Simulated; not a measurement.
# YPt2: from a guess to a relaxed structure

Where does this trial cell of YPt2 go when cell and atoms are let free?

Program: an electronic-structure code. Level of theory: DFT PBE, scalar-relativistic, plane waves, PAW. These are calculated values, not measurements.

## (1) The structure to begin with

The structure is cubic, space group F-43m (No. 216). The conventional cell has a = 8.031 Å, b = 8.031 Å, c = 8.031 Å, α = 90.00°, β = 90.00°, γ = 90.00°. Y (site symmetry -43m) has 4 Pt at 3.48 Å as nearest neighbours. Pt (site symmetry -43m) is surrounded by 4 Pt at 3.48 Å. Around Pt (site symmetry -43m) lie 4 Pt at 3.48 Å and 4 Y at 3.48 Å.

Structure file:

```xyz
3
Lattice="0.0000 4.0153 4.0153 4.0153 0.0000 4.0153 4.0153 4.0153 0.0000" Properties=species:S:1:pos:R:3 pbc="T T T"
Y     4.0153    4.0153    4.0153
Pt    0.0000    0.0000    0.0000
Pt    6.0229    6.0229    6.0229
```

Recipe of the guess: random cell by space group and Wyckoff sites (F-43m, No. 216). Lengths come from tabulated atomic sizes and are only a guess.

## (2) A first look at the guess

Input file input.yaml:

```yaml
crystal:
  lattice:
    - [0.0, 4.01529089, 4.01529089]
    - [4.01529089, 0.0, 4.01529089]
    - [4.01529089, 4.01529089, 0.0]
  atoms:
    - { symbol: "Y", position: [0.5, 0.5, 0.5] }
    - { symbol: Pt, position: [0.0, 0.0, 0.0] }
    - { symbol: Pt, position: [0.75, 0.75, 0.75] }
basis:
  ecutwfc: 420
kpoints:
  mp_grid: { grid: [4, 4, 4] }
hamiltonian:
  xc: pbe
scf:
  occupations: { method: gaussian, width: 0.1 }
  lower_state_search: "off"
output:
  forces: true
  stress: true
  eigenvalues: true
```

Launch:

```console
$ dft run input.yaml --threads 1 --pin off --max-ram 2048MiB --backend cpu --events-out ev --progress --plain --runs-dir out
```

What it wrote, cut to the lines that bear on the results:

```text
Warning: RAYON_NUM_THREADS=1 ignored (pool sized by the plan → 1); use --threads N
[...]
Pseudopotentials: kind: paw
Pseudopotential: Y, paw, valence charge 11, recommended cutoff 420 eV (normal), Y.paw
Pseudopotential: Pt, paw, valence charge 18, recommended cutoff 420 eV (normal), Pt.paw
Functional definition: PBE
[...]
Crystal: 3 atoms, lattice volume = 129.474 Å³
Basis set: ecut = 420 eV, 2637 PW (Γ), exchange–correlation on 80×80×80 points (8 copies of the dense FFT grid, shifted against one another)
Bands: 29, of which v1, the nominal top of the filled ones, is band 24 counted from 1 (23 counted from 0)
Symmetry: 24 space group operations
Space group: F-43m (ITA 216), of the structure as read, at distance tolerance 5.1e-5 Å
[...]
SCF iter   7: F=-28891.295095 eV  HF=-28891.295095 eV  |F-HF|=7.22e-9  |Δ(HF+E_count)|=   2.68e-7  Δρ=3.29e-6  dr2=1.34e-8  ethr=2.13e-10  ⟨swp⟩=4.9  Hψ=853  notcnv=0
[...]
SCF converged after 7 iterations
Free energy (F): -28891.295095 eV
[...]
E sigma→0 (E₀):  -28891.284554 eV
Entropy (-TS):   -0.021082 eV (-7.027 meV/atom)
Fermi energy:    5.219458 eV
[...]
--- Forces (eV/Å), atoms counted from 1 ---
  atom   1  Y     -0.00000000    -0.00000000     0.00000000
  atom   2  Pt    -0.00000000     0.00000000    -0.00000000
  atom   3  Pt     0.00000000    -0.00000000    -0.00000000
[...]
--- Stress (GPa, compression-positive) ---
      -15.398016      -0.000000       0.000000
       -0.000000     -15.398016      -0.000000
        0.000000      -0.000000     -15.398016
  P = ⅓ Tr σ = -15.3980 GPa (-153.980 kbar)
--- Band table (eV; the first three rows and the last of 8) ---
[... band rows left out ...]
[...]
```

Wall time 2.7 s (1 thread of Intel Xeon Platinum 8259CL at 2.50GHz (Skylake/Cascade Lake), shared host); peak memory 0.41 GiB.

From the probe: pressure -15.4 GPa, largest force 0.00 eV/Å, gap on this mesh none (metal). A guess like this is first relaxed loosely on the coarse mesh.

## (3) Rough relaxation on the coarse mesh

Changes to input.yaml since step 2:

```diff
@@ -22 +22,6 @@
   eigenvalues: true
+relax:
+  adjacent_minimum: "off"
+  f_tol: 0.04
+  max_steps: 70
+  cell: { stress_tol: 0.4 }
```

Launch:

```console
$ dft run input.yaml --threads 1 --pin off --max-ram 2048MiB --backend cpu --events-out ev --progress --plain --runs-dir out
```

What it wrote:

```text
Warning: RAYON_NUM_THREADS=1 ignored (pool sized by the plan → 1); use --threads N
Engine: dft, x86_64-unknown-linux-gnu
Pseudopotentials: kind: paw
Pseudopotential: Y, paw, valence charge 11, recommended cutoff 420 eV (normal), Y.paw
Pseudopotential: Pt, paw, valence charge 18, recommended cutoff 420 eV (normal), Pt.paw
Functional definition: PBE
  parameter kappa = 0.804
  parameter beta = 0.06672455060314922
  exchange = pbe_x(kappa = kappa, mu = beta*pi^2/3)
  correlation = pbe_c(beta = beta)
Crystal: 3 atoms, lattice volume = 129.474 Å³
Basis set: ecut = 420 eV, 2637 PW (Γ), exchange–correlation on 80×80×80 points (8 copies of the dense FFT grid, shifted against one another)
Bands: 29, of which v1, the nominal top of the filled ones, is band 24 counted from 1 (23 counted from 0)
Symmetry: 24 space group operations
Space group: F-43m (ITA 216), of the structure as read, at distance tolerance 5.1e-5 Å
k-points: 8 of 64 (time reversal used)
Non-local potential: Y, projectors of the file, l = 0: 3, l = 1: 2, l = 2: 2, l = 3: 1
Non-local potential: Pt, projectors of the file, l = 0: 3, l = 1: 2, l = 2: 2, l = 3: 1
PAW form: soft (Blöchl's): semilocal exchange-correlation on the pseudo side does not see the compensation charge
PAW one-centre angular grid: Y, 590 points (default); XC on 64 Gauss nodes
PAW one-centre angular grid: Pt, 590 points (default); XC on 64 Gauss nodes
Initial density: superposition of atomic densities (neutral atoms: chi_scale 0, normalization atom), corrected by the library's trained network
Initial wavefunctions: pseudopotential atomic-orbital guess
Functional: x = pbe(κ = 0.804, μ = 0.2195149727645171), c = pbe(β = 0.06672455060314922)
SCF iter   1: F=—  HF=-28891.295521 eV  |F-HF|=—  |Δ(HF+E_count)|=         —  Δρ=5.06e-3  dr2=7.47e-2  ethr=1.77e-3  ⟨swp⟩=3.6  Hψ=763  notcnv=0
preconditioner: auto → LDOS  [insulator: Δε(μ)=0.111 eV  Ē_g=2.688 eV  σ=0.100 eV  W_gap=0.50  n_scr=26 (ndim 8)  ℏωp=15.7 eV  f_vac=0.121  D(μ)=4.73/eV (n_scr^D=26)  ε∞_Penn≈34.9  β→1.0]
SCF iter   2: F=—  HF=-28891.294806 eV  |F-HF|=—  |Δ(HF+E_count)|=   7.15e-4  Δρ=1.96e-3  dr2=1.02e-2  ethr=1.59e-4  ⟨swp⟩=2.0  Hψ=322  notcnv=0  defer=1
SCF iter   3: F=—  HF=-28891.295841 eV  |F-HF|=—  |Δ(HF+E_count)|=   1.03e-3  Δρ=1.73e-3  dr2=7.18e-3  ethr=2.17e-5  ⟨swp⟩=2.0  Hψ=316  notcnv=0  defer=1
SCF iter   4: F=—  HF=-28891.295087 eV  |F-HF|=—  |Δ(HF+E_count)|=   7.54e-4  Δρ=3.49e-4  dr2=3.36e-4  ethr=1.53e-5  ⟨swp⟩=2.0  Hψ=288  notcnv=0  defer=1
SCF iter   5: F=—  HF=-28891.295075 eV  |F-HF|=—  |Δ(HF+E_count)|=   1.20e-5  Δρ=4.06e-5  dr2=3.85e-6  ethr=7.15e-7  ⟨swp⟩=2.2  Hψ=310  notcnv=0  defer=1
SCF iter   6: F=—  HF=-28891.295095 eV  |F-HF|=—  |Δ(HF+E_count)|=   1.99e-5  Δρ=1.31e-5  dr2=2.81e-7  ethr=8.19e-9  ⟨swp⟩=2.0  Hψ=311  notcnv=0  defer=1
SCF iter   7: F=-28891.295095 eV  HF=-28891.295095 eV  |F-HF|=6.81e-9  |Δ(HF+E_count)|=   2.69e-7  Δρ=3.30e-6  dr2=1.36e-8  ethr=2.13e-10  ⟨swp⟩=8.5  Hψ=922  notcnv=0
SCF 1 converged in 7 iterations: F = -28891.295095 eV  dr2 = 1.36e-8
relax step   1: F+E_penalty+E_count = -28891.29509489 eV  Δ(F+E_penalty+E_count) = +0.000e0 eV  max|allowed force component| = 2.035e-16 eV/Å  Δτ_max = 0.0000 Å  P = -15.398 GPa  Ω = 129.474 Å³  (7 SCF iters, dr2 threshold 1.00e-7 eV, accepted)
Crystal: 3 atoms, lattice volume = 111.446 Å³
Basis set: ecut = 420 eV, 2109 PW (Γ), exchange–correlation on 80×80×80 points (8 copies of the dense FFT grid, shifted against one another)
Initial density: handed on by an earlier stage of this run
Initial wavefunctions: those handed on with the density
iter 1 solved again at ethr=3.05e-3 eV; its pass at ethr=3.10e-3 eV (dr2=1.43e0 eV) is discarded
SCF iter   1: F=—  HF=-28893.291586 eV  |F-HF|=—  |Δ(HF+E_count)|=         —  Δρ=2.31e-2  dr2=1.43e0  ethr=3.05e-3  ⟨swp⟩=1.0  Hψ=1222  notcnv=0
preconditioner: auto → LDOS  [insulator: Δε(μ)=0.102 eV  Ē_g=3.003 eV  σ=0.100 eV  W_gap=0.53  n_scr=26 (ndim 8)  ℏωp=16.9 eV  f_vac=0.092  D(μ)=5.19/eV (n_scr^D=58)  ε∞_Penn≈32.5  β→1.0]
SCF iter   2: F=—  HF=-28893.173003 eV  |F-HF|=—  |Δ(HF+E_count)|=   1.19e-1  Δρ=1.47e-2  dr2=3.50e-1  ethr=3.05e-3  ⟨swp⟩=2.0  Hψ=364  notcnv=0
SCF iter   3: F=—  HF=-28893.133812 eV  |F-HF|=—  |Δ(HF+E_count)|=   3.92e-2  Δρ=3.02e-3  dr2=1.28e-2  ethr=7.45e-4  ⟨swp⟩=2.0  Hψ=412  notcnv=0  defer=8
SCF iter   4: F=—  HF=-28893.132559 eV  |F-HF|=—  |Δ(HF+E_count)|=   1.25e-3  Δρ=9.14e-4  dr2=1.95e-3  ethr=2.73e-5  ⟨swp⟩=2.1  Hψ=370  notcnv=0  defer=8
SCF iter   5: F=—  HF=-28893.132591 eV  |F-HF|=—  |Δ(HF+E_count)|=   3.25e-5  Δρ=1.45e-4  dr2=5.89e-5  ethr=4.15e-6  ⟨swp⟩=2.0  Hψ=291  notcnv=0  defer=8
SCF iter   6: F=—  HF=-28893.132587 eV  |F-HF|=—  |Δ(HF+E_count)|=   4.48e-6  Δρ=4.50e-5  dr2=4.11e-6  ethr=1.25e-7  ⟨swp⟩=2.1  Hψ=294  notcnv=0  defer=8
SCF iter   7: F=-28893.132586 eV  HF=-28893.132586 eV  |F-HF|=2.38e-8  |Δ(HF+E_count)|=   1.19e-7  Δρ=8.55e-6  dr2=1.09e-7  ethr=6.38e-10  ⟨swp⟩=7.2  Hψ=937  notcnv=0
SCF 2 converged in 7 iterations: F = -28893.132586 eV  dr2 = 1.09e-7
relax step   2: F+E_penalty+E_count = -28893.13258645 eV  Δ(F+E_penalty+E_count) = -1.837e0 eV  max|allowed force component| = 1.345e-16 eV/Å  Δτ_max = 0.0000 Å  P = -17.101 GPa  Ω = 111.446 Å³  energy of the carried Pulay correction = +1.726e-3 eV  (7 SCF iters, dr2 threshold 3.00e-7 eV, accepted)
Crystal: 3 atoms, lattice volume = 95.175 Å³
Basis set: ecut = 420 eV, 1837 PW (Γ), exchange–correlation on 80×80×80 points (8 copies of the dense FFT grid, shifted against one another)
iter 1 solved again at ethr=3.04e-3 eV; its pass at ethr=3.10e-3 eV (dr2=1.43e0 eV) is discarded
SCF iter   1: F=—  HF=-28895.077948 eV  |F-HF|=—  |Δ(HF+E_count)|=         —  Δρ=2.57e-2  dr2=1.43e0  ethr=3.04e-3  ⟨swp⟩=1.0  Hψ=1255  notcnv=0
preconditioner: auto → LDOS  [insulator: Δε(μ)=0.141 eV  Ē_g=3.646 eV  σ=0.100 eV  W_gap=0.68  n_scr=14 (ndim 8)  ℏωp=18.3 eV  f_vac=0.068  D(μ)=4.06/eV (n_scr^D=26)  ε∞_Penn≈26.1  β→1.0]
SCF iter   2: F=—  HF=-28894.954509 eV  |F-HF|=—  |Δ(HF+E_count)|=   1.23e-1  Δρ=1.78e-2  dr2=4.24e-1  ethr=3.04e-3  ⟨swp⟩=2.0  Hψ=368  notcnv=0
SCF iter   3: F=—  HF=-28894.895570 eV  |F-HF|=—  |Δ(HF+E_count)|=   5.89e-2  Δρ=3.23e-3  dr2=1.32e-2  ethr=9.02e-4  ⟨swp⟩=2.0  Hψ=411  notcnv=0  defer=8
SCF iter   4: F=—  HF=-28894.894022 eV  |F-HF|=—  |Δ(HF+E_count)|=   1.55e-3  Δρ=9.55e-4  dr2=1.85e-3  ethr=2.81e-5  ⟨swp⟩=2.0  Hψ=339  notcnv=0  defer=8
SCF iter   5: F=—  HF=-28894.893960 eV  |F-HF|=—  |Δ(HF+E_count)|=   6.25e-5  Δρ=1.45e-4  dr2=4.75e-5  ethr=3.93e-6  ⟨swp⟩=2.0  Hψ=292  notcnv=0  defer=8
SCF iter   6: F=—  HF=-28894.893958 eV  |F-HF|=—  |Δ(HF+E_count)|=   1.99e-6  Δρ=3.49e-5  dr2=1.76e-6  ethr=1.01e-7  ⟨swp⟩=2.0  Hψ=292  notcnv=0  defer=8
SCF iter   7: F=-28894.893958 eV  HF=-28894.893958 eV  |F-HF|=1.16e-8  |Δ(HF+E_count)|=   1.08e-7  Δρ=7.39e-6  dr2=6.07e-8  ethr=6.38e-10  ⟨swp⟩=8.4  Hψ=931  notcnv=0
SCF 3 converged in 7 iterations: F = -28894.893958 eV  dr2 = 6.07e-8
relax step   3: F+E_penalty+E_count = -28894.89395795 eV  Δ(F+E_penalty+E_count) = -1.761e0 eV  max|allowed force component| = 1.650e-16 eV/Å  Δτ_max = 0.0000 Å  P = -17.130 GPa  Ω = 95.175 Å³  energy of the carried Pulay correction = +3.522e-3 eV  (7 SCF iters, dr2 threshold 3.00e-7 eV, accepted)
Crystal: 3 atoms, lattice volume = 80.570 Å³
Basis set: ecut = 420 eV, 1591 PW (Γ), exchange–correlation on 80×80×80 points (8 copies of the dense FFT grid, shifted against one another)
iter 1 solved again at ethr=2.87e-3 eV; its pass at ethr=3.10e-3 eV (dr2=1.35e0 eV) is discarded
SCF iter   1: F=—  HF=-28896.522337 eV  |F-HF|=—  |Δ(HF+E_count)|=         —  Δρ=2.78e-2  dr2=1.35e0  ethr=2.87e-3  ⟨swp⟩=1.0  Hψ=1267  notcnv=0
preconditioner: auto → LDOS  [insulator: Δε(μ)=0.169 eV  Ē_g=4.417 eV  σ=0.100 eV  W_gap=0.75  n_scr=14 (ndim 8)  ℏωp=19.8 eV  f_vac=0.044  D(μ)=3.06/eV (n_scr^D=26)  ε∞_Penn≈21.2  β→1.0]
SCF iter   2: F=—  HF=-28896.409896 eV  |F-HF|=—  |Δ(HF+E_count)|=   1.12e-1  Δρ=2.17e-2  dr2=5.26e-1  ethr=2.87e-3  ⟨swp⟩=2.1  Hψ=369  notcnv=0
SCF iter   3: F=—  HF=-28896.323840 eV  |F-HF|=—  |Δ(HF+E_count)|=   8.61e-2  Δρ=3.32e-3  dr2=1.16e-2  ethr=1.12e-3  ⟨swp⟩=2.0  Hψ=410  notcnv=0  defer=8
SCF iter   4: F=—  HF=-28896.322316 eV  |F-HF|=—  |Δ(HF+E_count)|=   1.52e-3  Δρ=8.69e-4  dr2=1.26e-3  ethr=2.46e-5  ⟨swp⟩=2.1  Hψ=344  notcnv=0  defer=8
SCF iter   5: F=—  HF=-28896.322235 eV  |F-HF|=—  |Δ(HF+E_count)|=   8.08e-5  Δρ=1.27e-4  dr2=2.74e-5  ethr=2.69e-6  ⟨swp⟩=2.0  Hψ=303  notcnv=0  defer=8
SCF iter   6: F=—  HF=-28896.322227 eV  |F-HF|=—  |Δ(HF+E_count)|=   7.63e-6  Δρ=2.37e-5  dr2=6.17e-7  ethr=5.83e-8  ⟨swp⟩=2.0  Hψ=288  notcnv=0  defer=8
SCF iter   7: F=-28896.322228 eV  HF=-28896.322228 eV  |F-HF|=9.82e-9  |Δ(HF+E_count)|=   1.01e-7  Δρ=5.29e-6  dr2=2.39e-8  ethr=6.38e-10  ⟨swp⟩=8.9  Hψ=931  notcnv=0
SCF 4 converged in 7 iterations: F = -28896.322228 eV  dr2 = 2.39e-8
relax step   4: F+E_penalty+E_count = -28896.32222755 eV  Δ(F+E_penalty+E_count) = -1.428e0 eV  max|allowed force component| = 1.974e-16 eV/Å  Δτ_max = 0.0000 Å  P = -13.111 GPa  Ω = 80.570 Å³  energy of the carried Pulay correction = +5.372e-3 eV  (7 SCF iters, dr2 threshold 3.00e-7 eV, accepted)
Crystal: 3 atoms, lattice volume = 67.541 Å³
Basis set: ecut = 420 eV, 1363 PW (Γ), exchange–correlation on 80×80×80 points (8 copies of the dense FFT grid, shifted against one another)
iter 1 solved again at ethr=2.57e-3 eV; its pass at ethr=3.10e-3 eV (dr2=1.21e0 eV) is discarded
SCF iter   1: F=—  HF=-28897.158665 eV  |F-HF|=—  |Δ(HF+E_count)|=         —  Δρ=2.95e-2  dr2=1.21e0  ethr=2.57e-3  ⟨swp⟩=1.0  Hψ=1299  notcnv=0
preconditioner: auto → LDOS  [insulator: Δε(μ)=0.158 eV  Ē_g=9.559 eV  σ=0.100 eV  W_gap=0.69  n_scr=14 (ndim 8)  ℏωp=24.3 eV  f_vac=0.024  D(μ)=2.49/eV (n_scr^D=14)  ε∞_Penn≈7.5  β→1.0]
SCF iter   2: F=—  HF=-28897.048820 eV  |F-HF|=—  |Δ(HF+E_count)|=   1.10e-1  Δρ=2.35e-2  dr2=4.94e-1  ethr=2.57e-3  ⟨swp⟩=2.2  Hψ=371  notcnv=0
SCF iter   3: F=—  HF=-28896.957891 eV  |F-HF|=—  |Δ(HF+E_count)|=   9.09e-2  Δρ=3.70e-3  dr2=1.02e-2  ethr=1.05e-3  ⟨swp⟩=2.0  Hψ=413  notcnv=0  defer=8
SCF iter   4: F=—  HF=-28896.956065 eV  |F-HF|=—  |Δ(HF+E_count)|=   1.83e-3  Δρ=6.78e-4  dr2=5.43e-4  ethr=2.17e-5  ⟨swp⟩=2.0  Hψ=347  notcnv=0  defer=8
SCF iter   5: F=—  HF=-28896.956044 eV  |F-HF|=—  |Δ(HF+E_count)|=   2.06e-5  Δρ=9.95e-5  dr2=9.80e-6  ethr=1.16e-6  ⟨swp⟩=2.0  Hψ=305  notcnv=0  defer=8
SCF iter   6: F=—  HF=-28896.956041 eV  |F-HF|=—  |Δ(HF+E_count)|=   3.85e-6  Δρ=2.74e-5  dr2=6.40e-7  ethr=2.08e-8  ⟨swp⟩=2.0  Hψ=308  notcnv=0  defer=8
SCF iter   7: F=-28896.956041 eV  HF=-28896.956041 eV  |F-HF|=8.73e-10  |Δ(HF+E_count)|=   8.99e-9  Δρ=3.84e-6  dr2=7.55e-9  ethr=6.38e-10  ⟨swp⟩=8.6  Hψ=913  notcnv=0
SCF 5 converged in 7 iterations: F = -28896.956041 eV  dr2 = 7.55e-9
relax step   5: F+E_penalty+E_count = -28896.95604059 eV  Δ(F+E_penalty+E_count) = -6.338e-1 eV  max|allowed force component| = 3.446e-16 eV/Å  Δτ_max = 0.0000 Å  P = -0.025 GPa  Ω = 67.541 Å³  energy of the carried Pulay correction = +7.248e-3 eV  (7 SCF iters, dr2 threshold 3.00e-7 eV, accepted)
Basis set: ecut = 420 eV, 1363 PW (Γ), exchange–correlation on 64×64×64 points (8 copies of the dense FFT grid, shifted against one another)
Initial wavefunctions: pseudopotential atomic-orbital guess (no wavefunctions were taken with the density)
iter 1 solved again at ethr=1.83e-7 eV; its pass at ethr=3.10e-3 eV (dr2=8.58e-5 eV) is discarded
SCF iter   1: F=—  HF=-28896.951834 eV  |F-HF|=—  |Δ(HF+E_count)|=         —  Δρ=5.96e-4  dr2=3.19e-5  ethr=1.83e-7  ⟨swp⟩=3.0  Hψ=1399  notcnv=0
preconditioner: auto → LDOS  [insulator: Δε(μ)=0.240 eV  Ē_g=9.765 eV  σ=0.100 eV  W_gap=0.89  n_scr=14 (ndim 8)  ℏωp=24.3 eV  f_vac=0.033  D(μ)=1.89/eV (n_scr^D=14)  ε∞_Penn≈7.2  β→1.0]
SCF iter   2: F=—  HF=-28896.951870 eV  |F-HF|=—  |Δ(HF+E_count)|=   3.55e-5  Δρ=9.56e-5  dr2=3.54e-6  ethr=6.78e-8  ⟨swp⟩=2.0  Hψ=419  notcnv=0
SCF iter   3: F=—  HF=-28896.951877 eV  |F-HF|=—  |Δ(HF+E_count)|=   7.38e-6  Δρ=4.44e-5  dr2=1.68e-6  ethr=7.52e-9  ⟨swp⟩=2.0  Hψ=419  notcnv=0
SCF iter   4: F=—  HF=-28896.951877 eV  |F-HF|=—  |Δ(HF+E_count)|=   3.02e-7  Δρ=8.23e-6  dr2=4.69e-8  ethr=3.58e-9  ⟨swp⟩=2.2  Hψ=314  notcnv=0
SCF iter   5: F=-28896.951877 eV  HF=-28896.951877 eV  |F-HF|=8.11e-10  |Δ(HF+E_count)|=   8.43e-9  Δρ=1.23e-6  dr2=1.09e-9  ethr=4.09e-12  ⟨swp⟩=3.2  Hψ=947  notcnv=0
SCF 6 converged in 5 iterations: F = -28896.951877 eV  dr2 = 1.09e-9
relax step   6: F+E_penalty+E_count = -28896.95187704 eV  Δ(F+E_penalty+E_count) = +4.164e-3 eV  max|allowed force component| = 3.061e-16 eV/Å  Δτ_max = 0.0000 Å  P = -0.043 GPa  Ω = 67.541 Å³  stress off target by 4.26e-2 GPa  SCF on the basis re-selected at this cell (its energy is not comparable with the rows above)  (5 SCF iters)
basis re-selected at this cell: Δ(F+E_penalty+E_count) = +4.164e-3 eV, ΔP = -0.018 GPa vs the last step (what re-selecting the basis moved, of the pressure what is left beyond the Pulay correction that the steps carried, after the strain that the cell walked since its last selection, with what the two solves' SCF thresholds leave and, on support functions, any second-order correction that the steps lacked; it is no measure of the basis error at this ecutwfc). The dense FFT grid was sized anew with the basis: this SCF ran on 32×32×32 points, the steps before it on 40×40×40, so part of this shift can come from that change (see relax.cell in the input reference). This SCF's stress stands 4.26e-2 GPa from its target on what of the cell is left free (relax.cell.stress_tol is 4.00e-1 GPa) and its largest allowed force component is 3.06e-16 eV/Å (relax.f_tol is 4.00e-2 eV/Å): within both
SCF converged after 5 iterations
Free energy (F): -28896.951877 eV
Harris-Foulkes:  -28896.951877 eV  (|F-HF|=8.11e-10)
Internal energy: -28896.942419 eV  (E = F + TS)
E sigma→0 (E₀):  -28896.947148 eV
Entropy (-TS):   -0.009458 eV (-3.153 meV/atom)
Fermi energy:    13.921232 eV
--- Per-component energies (eV) ---
  E_band       = -628.037445
  E_kinetic    = 1584.421327
  E_local      = -5095.408214  (includes V_loc(G=0)·N_el)
  E_nonlocal   = 450.566101
  E_hartree    = 1936.014907
  E_xc         = -697.797000
  E_vxc        = -805.676738  (∫ρ·V_xc dr)
  E_paw        = -21734.957858  (= ΣΔE_a)
  E_vpaw       = -633.967758  (= ΣTr[D̂ρ^β])
  E_aug_tail   = 0.000401  (compensation charges beyond the density's cutoff)
  E_ewald      = -5339.782084
  E_smearing   = -0.009458  (= −TS)
  E_closure    = 0.000000  (closes the sum)
  Σ components = -28896.951877   (vs F -28896.951877, Δ=0.00e0)
--- Forces (eV/Å), atoms counted from 1 ---
  atom   1  Y     -0.00000000    -0.00000000    -0.00000000
  atom   2  Pt    -0.00000000     0.00000000    -0.00000000
  atom   3  Pt     0.00000000    -0.00000000     0.00000000
  max |Σ_I F_I| component: 2.47e-16 eV/Å
--- Stress (GPa, compression-positive) ---
       -0.042642       0.000000       0.000000
        0.000000      -0.042642       0.000000
        0.000000       0.000000      -0.042642
  P = ⅓ Tr σ = -0.0426 GPa (-0.426 kbar)
--- Band table (eV; the first three rows and the last of 8) ---
  k-point 0: bands = ["-83.6136", "-83.3031", "-37.8856", "-37.8856", "-37.8856", "-37.5294", "-37.5294", "-37.5294", "-28.1074", "-8.1314", "-8.1314", "-8.1314", "7.3342", "10.0385", "10.0385", "10.8424", "10.8424", "10.8424", "11.7767", "11.7767", "11.7767", "13.4314", "13.4314", "17.0534", "17.0534", "17.0534", "19.0596", "19.0596", "19.8976"]
  k-point 1: bands = ["-83.6135", "-83.3032", "-37.8875", "-37.8875", "-37.8848", "-37.5312", "-37.5275", "-37.5275", "-28.1046", "-8.1577", "-8.1343", "-8.1343", "8.1271", "10.3297", "10.3297", "10.4833", "10.7287", "10.7287", "11.9218", "12.0226", "12.0226", "13.3206", "13.3206", "15.0213", "16.4370", "16.4370", "18.3962", "18.3962", "19.5202"]
  k-point 2: bands = ["-83.6134", "-83.3033", "-37.8895", "-37.8895", "-37.8841", "-37.5329", "-37.5255", "-37.5255", "-28.1018", "-8.1831", "-8.1373", "-8.1373", "9.2970", "10.3738", "10.5724", "10.5724", "10.7554", "10.7554", "11.5901", "12.3951", "12.3951", "12.9631", "12.9631", "13.5145", "15.8565", "15.8565", "18.1381", "18.1381", "18.4753"]
  k-point 7: bands = ["-83.6133", "-83.3034", "-37.8952", "-37.8940", "-37.8754", "-37.5406", "-37.5213", "-37.5212", "-28.1004", "-8.1680", "-8.1519", "-8.1420", "9.6259", "10.0336", "10.1359", "10.3160", "10.8498", "11.5140", "11.6497", "11.8752", "13.1523", "13.4029", "13.5777", "13.8222", "14.5361", "15.6502", "18.2248", "18.3731", "18.5530"]
--- Relaxed structure (5 steps of the walk, 5 accepted, 1 SCFs on fresh bases) ---
  F+E_penalty+E_count = -28896.95187704 eV   max|allowed force component| = 3.061e-16 eV/Å   (the final SCF, on the basis selected at the relaxed cell)
  cell:  # Å, volume = 67.5412 Å³
    - [1.2993198683883754e-33, 3.23230916645, 3.2323091664500003]
    - [3.23230916645, -5.350140634540379e-34, 3.2323091664500003]
    - [3.23230916645, 3.23230916645, -7.643058049343389e-34]
  atoms:
    - { symbol: Y, position: [0.5000000000000001, 0.5000000000000001, 0.4999999999999999] }
    - { symbol: Pt, position: [1.6571204054378937e-35, -1.5946661188007797e-34, -7.3537840705638e-34] }
    - { symbol: Pt, position: [0.7500000000000002, 0.7500000000000002, 0.75] }
```

Run time: 26 s. Hardware: 1 thread of Intel Xeon Platinum 8259CL at 2.50GHz (Skylake/Cascade Lake), shared host; peak memory 0.46 GiB.

Step by step:

```
step  energy from step 1 (eV/cell)  largest force component (eV/Å)  pressure (GPa)  volume (Å³)
   1                        0.0000                          0.0000          -15.40       129.47
   2                       -1.8375                          0.0000          -17.10       111.45
   3                       -3.5989                          0.0000          -17.13        95.17
   4                       -5.0271                          0.0000          -13.11        80.57
   5                       -5.6609                          0.0000           -0.02        67.54
   6                       -5.6568                          0.0000           -0.04        67.54
```

Step 1 is the start. Step 6 repeats the geometry before it on a plane-wave basis chosen anew for that cell, so its energy need not be comparable with the rows above.

Lengths and angles in the start's conventional setting:

|  | before | after | change |
| --- | --- | --- | --- |
| a (Å) | 8.031 | 6.465 | -19.5 % |
| b (Å) | 8.031 | 6.465 | -19.5 % |
| c (Å) | 8.031 | 6.465 | -19.5 % |
| volume (Å³/atom) | 43.16 | 22.51 | -47.8 % |
| shortest distance (Å) | 3.477 | 2.799 | -19.5 % |
| space group (0.01 Å) | F-43m | F-43m | same |

The run keeps the 24 symmetry operations of the start, so it could not have lowered the symmetry.

(Continued in part 2 of 2.)
